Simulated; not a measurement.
# ZnO (h-MgO (five-fold) type): optics inputs, tried as typed, part 2 of 2

Aim: run 3 optics inputs for ZnO (h-MgO (five-fold) type) as typed, and read from each log whether it ends well.

Plane waves, PAW; the settings change from run to run, as each input shows. Earlier steps stand in the parts before.

### 4 Try 3

Contents of input.yaml:

```yaml
crystal:
  lattice:
    - [3.4165335489, 0.0, 0.0]
    - [-1.7082667745, 2.9588048462, 0.0]
    - [0.0, 0.0, 4.4775674856]
  atoms:
    - { symbol: Zn, position: [0.3333333333, 0.6666666667, 0.25] }
    - { symbol: Zn, position: [0.6666666667, 0.3333333333, 0.75] }
    - { symbol: O, position: [0.6666666667, 0.3333333333, 0.25] }
    - { symbol: O, position: [0.3333333333, 0.6666666667, 0.75] }
kpoints:
  mp_grid: { grid: [12, 12, 6] }
hamiltonian:
  xc: pbe
scf:
  occupations: { method: fixed }
output:
  optics:
    e_range: [0, 20]
    de: 0.1
    sigma: 0.25
    scissors: 0
    scheme: fermi_dirac
    bands: scf
    kdotp_interpolation: "off"
```

Launch:

```bash
> dft run input.yaml --threads 4 --pin off --max-ram 3686MiB --backend cpu --events-out ev --progress --plain --runs-dir out
```

Log:

```text
Warning: RAYON_NUM_THREADS=4 ignored (pool sized by the plan → 4); use --threads N
Engine: dft, x86_64-unknown-linux-gnu
Pseudopotentials: kind: paw
Pseudopotential: Zn, paw, valence charge 12, recommended cutoff 420 eV (normal), Zn.paw
Pseudopotential: O, paw, valence charge 6, recommended cutoff 420 eV (normal), O.paw
Functional definition: PBE
  parameter kappa = 0.804
  parameter beta = 0.06672455060314922
  exchange = pbe_x(kappa = kappa, mu = beta*pi^2/3)
  correlation = pbe_c(beta = beta)
Crystal: 4 atoms, lattice volume = 45.263 Å³
Basis set: ecut = 420 eV, 891 PW (Γ)
Bands: 22, of which v1, the nominal top of the filled ones, is band 18 counted from 1 (17 counted from 0)
Symmetry: 24 space group operations
Space group: P63/mmc (ITA 194), of the structure as read, at distance tolerance 3.6e-5 Å
k-points: 76 of 864
Non-local potential: Zn, projectors of the file, l = 0: 2, l = 1: 2, l = 2: 3, l = 3: 1
Non-local potential: O, projectors of the file, l = 0: 2, l = 1: 2, l = 2: 1
PAW form: soft (Blöchl's): semilocal exchange-correlation on the pseudo side does not see the compensation charge
PAW one-centre angular grid: Zn, 590 points (default); XC on 64 Gauss nodes
PAW one-centre angular grid: O, 110 points (default); XC on 64 Gauss nodes
Initial density: superposition of atomic densities (neutral atoms: chi_scale 0, normalization atom), corrected by the library's trained network
Initial wavefunctions: pseudopotential atomic-orbital guess
Functional: x = pbe(κ = 0.804, μ = 0.2195149727645171), c = pbe(β = 0.06672455060314922)
SCF iter   1: F=—  HF=-7773.371515 eV  |F-HF|=—  |Δ(HF+E_count)|=         —  Δρ=1.80e-3  dr2=8.05e-4  ethr=1.77e-3  ⟨swp⟩=5.1  Hψ=6758  notcnv=0  defer=129
preconditioner: auto → Resta (q_TF=auto, 2.626 Å⁻¹)  ε∞=7.6  [insulator: Δε(μ)=1.026 eV  Ē_g=12.865 eV  n_scr=20 (ndim 8)  ℏωp=33.1 eV  f_vac=0.059  ε∞_Penn≈7.6]
SCF iter   2: F=—  HF=-7773.372301 eV  |F-HF|=—  |Δ(HF+E_count)|=   7.86e-4  Δρ=5.68e-4  dr2=9.00e-5  ethr=2.24e-6  ⟨swp⟩=2.0  Hψ=3779  notcnv=0  defer=152
SCF iter   3: F=—  HF=-7773.372349 eV  |F-HF|=—  |Δ(HF+E_count)|=   4.77e-5  Δρ=4.65e-4  dr2=9.25e-5  ethr=2.50e-7  ⟨swp⟩=2.0  Hψ=2924  notcnv=0  defer=100
SCF iter   4: F=—  HF=-7773.372388 eV  |F-HF|=—  |Δ(HF+E_count)|=   3.90e-5  Δρ=2.41e-4  dr2=2.60e-5  ethr=2.50e-7  ⟨swp⟩=2.1  Hψ=2894  notcnv=0  defer=10
SCF iter   5: F=—  HF=-7773.372400 eV  |F-HF|=—  |Δ(HF+E_count)|=   1.18e-5  Δρ=7.13e-5  dr2=3.23e-6  ethr=7.21e-8  ⟨swp⟩=2.1  Hψ=2857  notcnv=0
SCF iter   6: F=—  HF=-7773.372403 eV  |F-HF|=—  |Δ(HF+E_count)|=   3.85e-6  Δρ=2.72e-5  dr2=4.65e-7  ethr=8.97e-9  ⟨swp⟩=2.0  Hψ=2775  notcnv=0
SCF iter   7: F=—  HF=-7773.372404 eV  |F-HF|=—  |Δ(HF+E_count)|=   7.11e-7  Δρ=7.78e-6  dr2=2.65e-8  ethr=1.29e-9  ⟨swp⟩=2.0  Hψ=2838  notcnv=0
SCF iter   8: F=—  HF=-7773.372404 eV  |F-HF|=—  |Δ(HF+E_count)|=   4.46e-8  Δρ=1.12e-6  dr2=3.86e-10  ethr=7.37e-11  ⟨swp⟩=2.0  Hψ=2935  notcnv=0
SCF iter   9: F=—  HF=-7773.372404 eV  |F-HF|=—  |Δ(HF+E_count)|=  4.13e-10  Δρ=2.02e-7  dr2=1.69e-11  ethr=1.07e-12  ⟨swp⟩=2.0  Hψ=2973  notcnv=0
SCF iter  10: F=-7773.372404 eV  HF=-7773.372404 eV  |F-HF|=0.00e0  |Δ(HF+E_count)|=  6.37e-12  Δρ=2.96e-8  dr2=3.51e-13  ethr=1.00e-12  ⟨swp⟩=4.7  Hψ=5193  notcnv=0
SCF 1 converged in 10 iterations: F = -7773.372404 eV  dr2 = 3.51e-13
SCF converged after 10 iterations
Free energy (F): -7773.372404 eV
Harris-Foulkes:  -7773.372404 eV  (|F-HF|=0.00e0)
Internal energy: -7773.372404 eV  (E = F + TS)
E sigma→0 (E₀):  -7773.372404 eV
Fermi energy:    7.822447 eV
--- Per-component energies (eV) ---
  E_band       = 89.323653
  E_kinetic    = 612.954125
  E_local      = -3905.941875  (includes V_loc(G=0)·N_el)
  E_nonlocal   = 1336.875560
  E_hartree    = 1608.967926
  E_xc         = -420.250731
  E_vxc        = -290.330395  (∫ρ·V_xc dr)
  E_paw        = -3982.073162  (= ΣΔE_a)
  E_vpaw       = -882.173750  (= ΣTr[D̂ρ^β])
  E_aug_tail   = 0.004136  (compensation charges beyond the density's cutoff)
  E_ewald      = -3023.908381
  E_smearing   = -0.000000  (= −TS)
  E_closure    = 0.000000  (closes the sum)
  Σ components = -7773.372404   (vs F -7773.372404, Δ=0.00e0)
--- Band table (eV; the first three rows and the last of 76) ---
  k-point 0: bands = ["-10.3161", "-9.1121", "2.0222", "2.0222", "2.1410", "2.1410", "2.8255", "3.2064", "3.2064", "3.3492", "3.6089", "3.6089", "4.0104", "6.8884", "7.0252", "7.0252", "7.7686", "7.7686", "8.8441", "12.7965", "17.8160", "19.3266"]
  k-point 1: bands = ["-10.2352", "-9.1898", "2.0090", "2.0090", "2.1055", "2.1055", "2.5271", "3.1598", "3.2600", "3.2600", "3.6023", "3.6023", "4.4443", "6.4916", "7.0900", "7.0900", "7.7362", "7.7362", "9.5966", "12.8983", "17.7577", "19.2655"]
  k-point 2: bands = ["-10.0130", "-9.4065", "1.9869", "1.9869", "2.0367", "2.0367", "2.2575", "2.7228", "3.3786", "3.3786", "3.5702", "3.5702", "5.0898", "5.9984", "7.2572", "7.2572", "7.6335", "7.6335", "10.9572", "12.8918", "18.0261", "19.2286"]
  k-point 75: bands = ["-9.2788", "-9.2788", "1.7147", "1.7147", "2.5642", "2.5642", "2.7622", "2.7622", "3.2667", "3.2667", "3.7956", "3.7956", "4.3651", "4.3651", "4.6711", "4.6711", "7.8224", "7.8224", "16.0687", "16.0687", "16.2986", "16.2986"]
```

It took 0.93 s on 4 threads of AMD EPYC 9R45 (Zen 5), shared host; peak memory 0.42 GiB.

From the head of optics.tsv:

```
# eps_inf(xx yy zz) = 4.341241 4.341241 4.010040
# eps_inf_bands = summed_by_request
# eps_inf_summed_bands(xx yy zz) = 4.341241 4.341241 4.010040
# eps_inf_relative_error = 0.0247
# f_sum_n_eff(xx yy zz) = 5.485121 5.485121 4.797095 of n_electrons = 36.000000
# n_bands = 22
# valid_up_to_ev = 5.976175
# least_direct_gap_ev = 1.075472e0 at k(fractional) = 0.000000 0.000000 0.000000, k_point = 0, channel = 0, bands = 17 18 (counted from 0)
```

The dielectric function from optics.tsv (yy equals xx), one row in 4, cut at 5.9 eV, above which the bands summed leave lines out:

```tsv
E (eV)	ε₂ xx	ε₂ zz	ε₁ xx	ε₁ zz
0.00	0.00	0.00	4.34	4.01
0.40	0.13	0.00	4.42	4.04
0.80	0.46	0.02	4.53	4.15
1.20	0.82	0.08	4.40	4.37
1.60	1.12	0.32	4.28	4.71
2.00	1.39	0.89	3.98	4.94
2.40	1.44	1.51	3.61	4.73
2.80	1.30	1.79	3.47	4.48
3.20	1.25	2.14	3.47	4.21
3.60	1.35	2.26	3.53	3.94
4.00	1.48	2.51	3.40	3.70
4.40	1.33	2.53	3.39	3.38
4.80	1.48	2.63	3.69	3.30
5.20	1.84	2.72	3.69	3.12
5.60	2.07	3.01	3.68	3.15
```

Tallest peaks of ε₂ in the range shown (mean of the periodic axes): 1.5 at 2.50 eV, 1.8 at 4.00 eV. ε₂ still climbs above these at the end of the range, so the main peak lies higher.

### 5 Summary

The summary covers parts 1 to 2.

```tsv
try	settings	ended	result	fault	time
1	PBEsol, 1×1×1, gaussian width 0.4 eV, scissors 0.6 eV	converged	ε∞ 6.74 (xx, yy), 6.16 (zz); tallest peak of ε₂: 4.9 at 9.70 eV (range ends at 10.0 eV)	the mesh is a single k point	3.2 s
2	r2SCAN, 6×6×4, fermi-dirac width 0.05 eV, scissors 0.3 eV	converged	ε∞ 4.51 (xx, yy), 4.26 (zz); tallest peak of ε₂: 6.6 at 4.20 eV (peaks narrower than the grid or mesh resolves)		3.1 s
3	PBE, 12×12×6, fermi-dirac width 0.25 eV, scissors 0 eV	converged	ε∞ 4.34 (xx, yy), 4.01 (zz); tallest peak of ε₂: not reached: ε₂ still climbs at 5.9 eV		0.93 s
```

**Reading.** 3 converged. Among the runs without a faulty setting ε∞ spans 4.23 (PBE, scissors 0 eV) to 4.43 (r2SCAN, scissors 0.3 eV); meshes, bands summed and other settings differ too, as the inputs show. These values shouldn't be quoted for the material: the settings weren't chosen for accuracy.
